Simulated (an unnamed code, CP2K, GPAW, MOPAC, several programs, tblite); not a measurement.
# Ca2GeTe3 from cheap methods to r2SCAN, part 2 of 3

Ca2GeTe3 is computed with 7 methods, up to r2SCAN.

Several programs; a static lattice, no spin polarisation. The steps go on from the part before.

## 5. PBE/SZV (small basis, CP2K 2026.2)

run.inp reads:

```
&GLOBAL
 PROJECT run
 RUN_TYPE ENERGY_FORCE
 PRINT_LEVEL LOW
&END GLOBAL
&FORCE_EVAL
 METHOD QS
 STRESS_TENSOR ANALYTICAL
 &DFT
  BASIS_SET_FILE_NAME BASIS_MOLOPT
  POTENTIAL_FILE_NAME GTH_POTENTIALS
  &QS
   EXTRAPOLATION USE_GUESS
  &END QS
  &MGRID
   CUTOFF 500
   REL_CUTOFF 50
  &END MGRID
  &XC
   &XC_FUNCTIONAL PBE
   &END XC_FUNCTIONAL
  &END XC
  &KPOINTS
   SCHEME MONKHORST-PACK 5 5 5
   SYMMETRY F
   FULL_GRID F
  &END KPOINTS
  &SCF
   ADDED_MOS 12
   EPS_SCF 1e-6
   MAX_SCF 80
   &DIAGONALIZATION
   &END DIAGONALIZATION
   &MIXING
    METHOD BROYDEN_MIXING
    ALPHA 0.3
   &END MIXING
   &SMEAR
    METHOD FERMI_DIRAC
    ELECTRONIC_TEMPERATURE [K] 232
   &END SMEAR
   &PRINT
    &ITERATION_INFO
    &END ITERATION_INFO
   &END PRINT
  &END SCF
  &PRINT
   &BAND_STRUCTURE
    FILE_NAME bands.bs
    ADDED_MOS 6
    &KPOINT_SET
     UNITS B_VECTOR
     SPECIAL_POINT 0.00000000 0.00000000 0.00000000
     NPOINTS 0
    &END KPOINT_SET
    &KPOINT_SET
     UNITS B_VECTOR
     SPECIAL_POINT 0.00000000 0.00000000 0.50000000
     NPOINTS 0
    &END KPOINT_SET
    &KPOINT_SET
     UNITS B_VECTOR
     SPECIAL_POINT 0.25000000 0.25000000 0.25000000
     NPOINTS 0
    &END KPOINT_SET
    &KPOINT_SET
     UNITS B_VECTOR
     SPECIAL_POINT 0.00000000 0.50000000 0.00000000
     NPOINTS 0
    &END KPOINT_SET
    &KPOINT_SET
     UNITS B_VECTOR
     SPECIAL_POINT 0.50000000 0.50000000 -0.50000000
     NPOINTS 0
    &END KPOINT_SET
    &KPOINT_SET
     UNITS B_VECTOR
     SPECIAL_POINT 0.26368315 0.73631685 -0.26368315
     NPOINTS 0
    &END KPOINT_SET
    &KPOINT_SET
     UNITS B_VECTOR
     SPECIAL_POINT -0.26368315 0.26368315 0.26368315
     NPOINTS 0
    &END KPOINT_SET
    &KPOINT_SET
     UNITS B_VECTOR
     SPECIAL_POINT -0.02736630 0.02736630 0.50000000
     NPOINTS 0
    &END KPOINT_SET
    &KPOINT_SET
     UNITS B_VECTOR
     SPECIAL_POINT 0.50000000 0.50000000 -0.02736630
     NPOINTS 0
    &END KPOINT_SET
    &KPOINT_SET
     UNITS B_VECTOR
     SPECIAL_POINT 0.25000000 0.00000000 0.00000000
     NPOINTS 0
    &END KPOINT_SET
    &KPOINT_SET
     UNITS B_VECTOR
     SPECIAL_POINT 0.00000000 0.25000000 0.00000000
     NPOINTS 0
    &END KPOINT_SET
    &KPOINT_SET
     UNITS B_VECTOR
     SPECIAL_POINT 0.00000000 0.00000000 0.25000000
     NPOINTS 0
    &END KPOINT_SET
    &KPOINT_SET
     UNITS B_VECTOR
     SPECIAL_POINT 0.25000000 0.25000000 0.00000000
     NPOINTS 0
    &END KPOINT_SET
    &KPOINT_SET
     UNITS B_VECTOR
     SPECIAL_POINT 0.25000000 0.00000000 0.25000000
     NPOINTS 0
    &END KPOINT_SET
    &KPOINT_SET
     UNITS B_VECTOR
     SPECIAL_POINT 0.00000000 0.25000000 0.25000000
     NPOINTS 0
    &END KPOINT_SET
   &END BAND_STRUCTURE
  &END PRINT
 &END DFT
 &SUBSYS
  &CELL
   A 9.95079353 0.00000000 0.00000000
   B 7.98720657 5.93488190 0.00000000
   C -8.96900005 -2.96744095 3.12563981
  &END CELL
  &COORD
   SCALED
   Ge 0.00000000 0.00000000 -0.00000000
   Te 0.83758389 0.83758389 0.00000000
   Ca 0.33344263 0.33344263 0.00000000
   Te 0.16241611 0.16241611 0.00000000
   Ca 0.66655737 0.66655737 0.00000000
   Te 0.50000000 0.50000000 -0.00000000
  &END COORD
  &KIND Ge
   BASIS_SET SZV-MOLOPT-SR-GTH
   POTENTIAL GTH-PBE
  &END KIND
  &KIND Te
   BASIS_SET SZV-MOLOPT-SR-GTH
   POTENTIAL GTH-PBE
  &END KIND
  &KIND Ca
   BASIS_SET SZV-MOLOPT-SR-GTH
   POTENTIAL GTH-PBE
  &END KIND
 &END SUBSYS
 &PRINT
  &STRESS_TENSOR
  &END STRESS_TENSOR
  &FORCES
  &END FORCES
 &END PRINT
&END FORCE_EVAL
```

Started as:

```sh
cp2k.psmp -i run.inp
```

The log of the run, cut to the lines that bear on the results:

```text
[...]
 CP2K| version string:                                       CP2K version 2026.2
[...]
                             - Atoms:                                          6
[...]
                             - Spherical basis functions:                     26
[...]
 Number of electrons:                                                         42
[...]
  *** SCF run converged in    16 steps ***
[...]
  Overlap energy of the core charge distribution:               0.00000000000276
  Self energy of the core charge distribution:               -206.00712087188583
  Core Hamiltonian energy:                                     48.49699432732995
  Hartree energy:                                              73.13200164564763
  Exchange-correlation energy:                                -17.27772226099675
  Electronic entropic energy:                                  -0.00000000000000
  Fermi energy:                                                 0.27927812530472
  Total energy:                                              -101.65584715990224
  Total energy (extrapolated to T->0):                       -101.65584715990224
[...]
 ENERGY| Total FORCE_EVAL ( QS ) energy [hartree]           -101.655845852516876
[...]
```

Gap 1.12 eV; pressure 6.3 GPa.

Further single points at scaled volumes (the reference cell, shape and fractional coordinates held; logs not shown):

| volume (Å³/atom) | energy (meV/atom, from the lowest) |
| --- | --- |
| 27.07 | 329.2 |
| 28.92 | 170.4 |
| 30.77 | 72.6 |
| 32.61 | 19.7 |
| 34.46 | 0.0 |

The lowest point lies at the end of the range, so no fit is made.

## 6. coarse PBE (low cutoff and mesh, the unnamed code)

input.yaml reads:

```yaml
crystal:
  lattice:
    - [-2.210161108, 2.210161108, 9.447151302]
    - [2.210161108, -2.210161108, 9.447151302]
    - [2.210161108, 2.210161108, -9.447151302]
  atoms:
    - { symbol: Ge, position: [0.0, 0.0, 0.0] }
    - { symbol: Te, position: [0.8375838933, 0.8375838933, 0.0] }
    - { symbol: Ca, position: [0.3334426297, 0.3334426297, 0.0] }
    - { symbol: Te, position: [0.1624161067, 0.1624161067, 0.0] }
    - { symbol: Ca, position: [0.6665573703, 0.6665573703, 0.0] }
    - { symbol: Te, position: [0.5, 0.5, 0.0] }
kpoints:
  mp_grid: { grid: [4, 4, 4] }
  band_path:
    path:
      - [0.0, 0.0, 0.0]
      - [0.0, 0.0, 0.5]
      - [0.25, 0.25, 0.25]
      - [0.0, 0.5, 0.0]
      - [0.5, 0.5, -0.5]
      - [0.2636831514, 0.7363168486, -0.2636831514]
      - [-0.2636831514, 0.2636831514, 0.2636831514]
      - [-0.0273663028, 0.0273663028, 0.5]
      - [0.5, 0.5, -0.0273663028]
    npoints: 1
hamiltonian:
  xc: pbe
scf:
  occupations: { method: fermi_dirac, width: 0.02 }
  n_extra_bands: 5
output:
  forces: true
  stress: true
  eigenvalues: true
basis:
  ecutwfc: 260
```

Started as:

```sh
dft run input.yaml --threads 2 --pin off --max-ram 3686MiB --backend cpu --events-out ev --progress --plain --runs-dir out
```

The log of the run:

```text
Warning: basis.ecutwfc = 260 eV is below the records' recommended 420 eV, and the density's cutoff is lower with it unless basis.ecutrho_ratio is high enough to keep the records' density cutoff: compare with a run at a higher cutoff
Warning: RAYON_NUM_THREADS=2 ignored (pool sized by the plan → 2); use --threads N
basis.fft_grid_basis auto: the FFT boxes are laid along the combinations [[1, 0, 1], [0, 1, 1], [0, 0, 1]] of the cell's own vectors, 4.420, 4.420 and 9.951 Å long. The dense box has 24×24×54 points. Along the cell's own vectors, as sized, it would have 54×54×54, 5.06 times as many. Of the 16 symmetry operations that the crystal satisfies within crystal.symmetry.tolerance (time reversal apart; of a slab, those that keep its plane) the dense box along the cell's own vectors carries 16, and the one as laid loses 12 of those. basis.fft_grid_basis: typed keeps the cell's own vectors: state it where this run's energies or levels are differenced outside the engine with another run's, or held beside a run that keeps those vectors.
scf.n_extra_bands = 5 over 41 filled bands (N_el = 82.0): the run solves 46 bands
Engine: dft, aarch64-unknown-linux-gnu
Pseudopotentials: kind: paw
Pseudopotential: Ge, paw, valence charge 14, recommended cutoff 420 eV (normal), Ge.paw
Pseudopotential: Te, paw, valence charge 16, recommended cutoff 420 eV (normal), Te.paw
Pseudopotential: Ca, paw, valence charge 10, recommended cutoff 420 eV (normal), Ca.paw
Functional definition: PBE
  parameter kappa = 0.804
  parameter beta = 0.06672455060314922
  exchange = pbe_x(kappa = kappa, mu = beta*pi^2/3)
  correlation = pbe_c(beta = beta)
Crystal: 6 atoms, lattice volume = 184.590 Å³
Basis set: ecut = 260 eV, 1729 PW (Γ), FFT grids on a1+a3, a2+a3, a3, exchange–correlation on 48×48×108 points (8 copies of the dense FFT grid, shifted against one another)
Bands: 46, of which v1, the nominal top of the filled ones, is band 41 counted from 1 (40 counted from 0)
Symmetry: 16 space group operations
Space group: I4/mmm (ITA 139), of the structure as read, at distance tolerance 5.7e-5 Å
k-points: 13 of 64
Non-local potential: Ge, projectors of the file, l = 0: 2, l = 1: 2, l = 2: 3, l = 3: 1
Non-local potential: Te, projectors of the file, l = 0: 2, l = 1: 2, l = 2: 2, l = 3: 2
Non-local potential: Ca, projectors of the file, l = 0: 3, l = 1: 2, l = 2: 2
PAW form: soft (Blöchl's): semilocal exchange-correlation on the pseudo side does not see the compensation charge
PAW one-centre angular grid: Ge, 590 points (default); XC on 64 Gauss nodes
PAW one-centre angular grid: Te, 590 points (default); XC on 64 Gauss nodes
PAW one-centre angular grid: Ca, 110 points (default); XC on 64 Gauss nodes
Initial density: superposition of atomic densities (neutral atoms: chi_scale 0, normalization atom), corrected by the library's trained network
Initial wavefunctions: pseudopotential atomic-orbital guess
Functional: x = pbe(κ = 0.804, μ = 0.2195149727645171), c = pbe(β = 0.06672455060314922)
SCF iter   1: F=—  HF=-28872.568481 eV  |F-HF|=—  |Δ(HF+E_count)|=         —  Δρ=6.86e-3  dr2=3.24e-2  ethr=1.77e-3  ⟨swp⟩=10.2  Hψ=2634  notcnv=0
preconditioner: auto → Resta (q_TF=auto, 2.383 Å⁻¹)  ε∞=4.9  [insulator: Δε(μ)=1.088 eV  Ē_g=7.022 eV  σ=0.020 eV  W_gap=1.00  n_scr=42 (ndim 8)  ℏωp=13.9 eV  f_vac=0.005  D(μ)=0.00/eV (n_scr^D=0)  ε∞_Penn≈4.9]
SCF iter   2: F=—  HF=-28872.466942 eV  |F-HF|=—  |Δ(HF+E_count)|=   1.02e-1  Δρ=3.67e-3  dr2=9.56e-3  ethr=3.95e-5  ⟨swp⟩=3.0  Hψ=1310  notcnv=0  defer=12
SCF iter   3: F=—  HF=-28872.464629 eV  |F-HF|=—  |Δ(HF+E_count)|=   2.31e-3  Δρ=1.30e-3  dr2=1.61e-3  ethr=1.17e-5  ⟨swp⟩=2.0  Hψ=1146  notcnv=0  defer=12
SCF iter   4: F=—  HF=-28872.464206 eV  |F-HF|=—  |Δ(HF+E_count)|=   4.23e-4  Δρ=2.84e-4  dr2=1.07e-4  ethr=1.96e-6  ⟨swp⟩=2.0  Hψ=736  notcnv=0  defer=12
SCF iter   5: F=—  HF=-28872.464163 eV  |F-HF|=—  |Δ(HF+E_count)|=   4.29e-5  Δρ=5.46e-5  dr2=5.66e-6  ethr=1.30e-7  ⟨swp⟩=2.0  Hψ=873  notcnv=0  defer=12
SCF iter   6: F=—  HF=-28872.464453 eV  |F-HF|=—  |Δ(HF+E_count)|=   2.90e-4  Δρ=1.19e-5  dr2=2.99e-7  ethr=6.90e-9  ⟨swp⟩=2.0  Hψ=1117  notcnv=0  defer=12
SCF iter   7: F=-28872.464453 eV  HF=-28872.464453 eV  |F-HF|=6.64e-9  |Δ(HF+E_count)|=   1.49e-7  Δρ=3.12e-6  dr2=2.94e-8  ethr=1.22e-10  ⟨swp⟩=10.2  Hψ=2484  notcnv=0
SCF 1 converged in 7 iterations: F = -28872.464453 eV  dr2 = 2.94e-8
NSCF: frozen V_eff on 9 k-points
SCF converged after 7 iterations
Free energy (F): -28872.464453 eV
Harris-Foulkes:  -28872.464453 eV  (|F-HF|=6.64e-9)
Internal energy: -28872.464453 eV  (E = F + TS)
E sigma→0 (E₀):  -28872.464453 eV
Fermi energy:    7.950721 eV
--- Per-component energies (eV) ---
  E_band       = -1246.620575
  E_kinetic    = 1220.866907
  E_local      = -7893.495130  (includes V_loc(G=0)·N_el)
  E_nonlocal   = -384.107569
  E_hartree    = 4067.371544
  E_xc         = -726.002702
  E_vxc        = -723.090128  (∫ρ·V_xc dr)
  E_paw        = -17728.844091  (= ΣΔE_a)
  E_vpaw       = -1601.498713  (= ΣTr[D̂ρ^β])
  E_aug_tail   = -0.048273  (compensation charges beyond the density's cutoff)
  E_ewald      = -7428.205140
  E_smearing   = -0.000000  (= −TS)
  E_closure    = 0.000000  (closes the sum)
  Σ components = -28872.464453   (vs F -28872.464453, Δ=0.00e0)
--- Forces (eV/Å), atoms counted from 1 ---
  atom   1  Ge     0.00000000     0.00000000     0.00000000
  atom   2  Te     0.00000000    -0.00000000    -0.00991915
  atom   3  Ca     0.00000000     0.00000000    -0.00221747
  atom   4  Te     0.00000000     0.00000000     0.00991915
  atom   5  Ca     0.00000000     0.00000000     0.00221747
  atom   6  Te    -0.00000000     0.00000000     0.00000000
  max |Σ_I F_I| component: 1.95e-18 eV/Å
--- Stress (GPa, compression-positive) ---
        0.503096      -0.000000       0.000000
       -0.000000       0.503096      -0.000000
       -0.000000       0.000000       0.262599
  P = ⅓ Tr σ = 0.4229 GPa (4.229 kbar)
--- Band table (eV; the first three rows and the last of 13) ---
[... 4 lines left out ...]
```

It took 3.1 s on 2 threads of Arm Neoverse V1, shared host; peak memory 0.38 GiB.

Gap 1.09 eV; pressure 0.4 GPa.

Further single points at scaled volumes (the reference cell, shape and fractional coordinates held; logs not shown):

| volume (Å³/atom) | energy (meV/atom, from the lowest) |
| --- | --- |
| 28.30 | 34.4 |
| 29.53 | 10.5 |
| 30.77 | 0.9 |
| 32.00 | 0.0 |
| 33.23 | 13.2 |
| 34.46 | 40.2 |

A third-order Birch-Murnaghan fit gives V₀ = 31.33 Å³ an atom and B₀ = 42 GPa, with shape and fractional coordinates held.

## 7. PBE (plane waves, the unnamed code)

input.yaml, as its differences from that of step 6:

```diff
@@ -13,3 +13,3 @@
 kpoints:
-  mp_grid: { grid: [4, 4, 4] }
+  mp_grid: { grid: [8, 8, 8] }
   band_path:
@@ -29,3 +29,3 @@
 scf:
-  occupations: { method: fermi_dirac, width: 0.02 }
+  occupations: { method: fixed }
   n_extra_bands: 5
@@ -35,3 +35 @@
   eigenvalues: true
-basis:
-  ecutwfc: 260
```

Started as:

```sh
dft run input.yaml --threads 2 --pin off --max-ram 3686MiB --backend cpu --events-out ev --progress --plain --runs-dir out
```

The log of the run, cut to the lines that bear on the results:

```text
Warning: RAYON_NUM_THREADS=2 ignored (pool sized by the plan → 2); use --threads N
[...]
scf.n_extra_bands = 5 over 41 filled bands (N_el = 82.0): the run solves 46 bands
[...]
[... 4 set-up lines as earlier in the session ...]
[...]
  atom   3  Ca    -0.00000000    -0.00000000    -0.01145304
  atom   4  Te    -0.00000000    -0.00000000     0.00064319
  atom   5  Ca     0.00000000    -0.00000000     0.01145304
  atom   6  Te    -0.00000000     0.00000000     0.00000000
[...]
--- Stress (GPa, compression-positive) ---
        0.367382       0.000000       0.000000
        0.000000       0.367382      -0.000000
       -0.000000       0.000000       0.355886
  P = ⅓ Tr σ = 0.3636 GPa (3.636 kbar)
--- Band table (eV; the first three rows and the last of 59) ---
[...]
```

Run time: 23 s. Hardware: 2 threads of Arm Neoverse V1, shared host; peak memory 0.66 GiB.

Gap 1.09 eV; pressure 0.4 GPa.

An earlier relaxation at this level, not shown, gives 31.04 Å³ an atom.

Further single points at scaled volumes (its own cell, shape and fractional coordinates held; logs not shown):

```csv
volume (Å³/atom),"energy (meV/atom, from the lowest)"
29.18,15.5
30.11,3.7
31.04,0.0
31.97,3.3
32.90,12.7
```

A third-order Birch-Murnaghan fit gives V₀ = 31.04 Å³ an atom and B₀ = 40 GPa, with shape and fractional coordinates held.

(Part 2 of 3 ends here.)
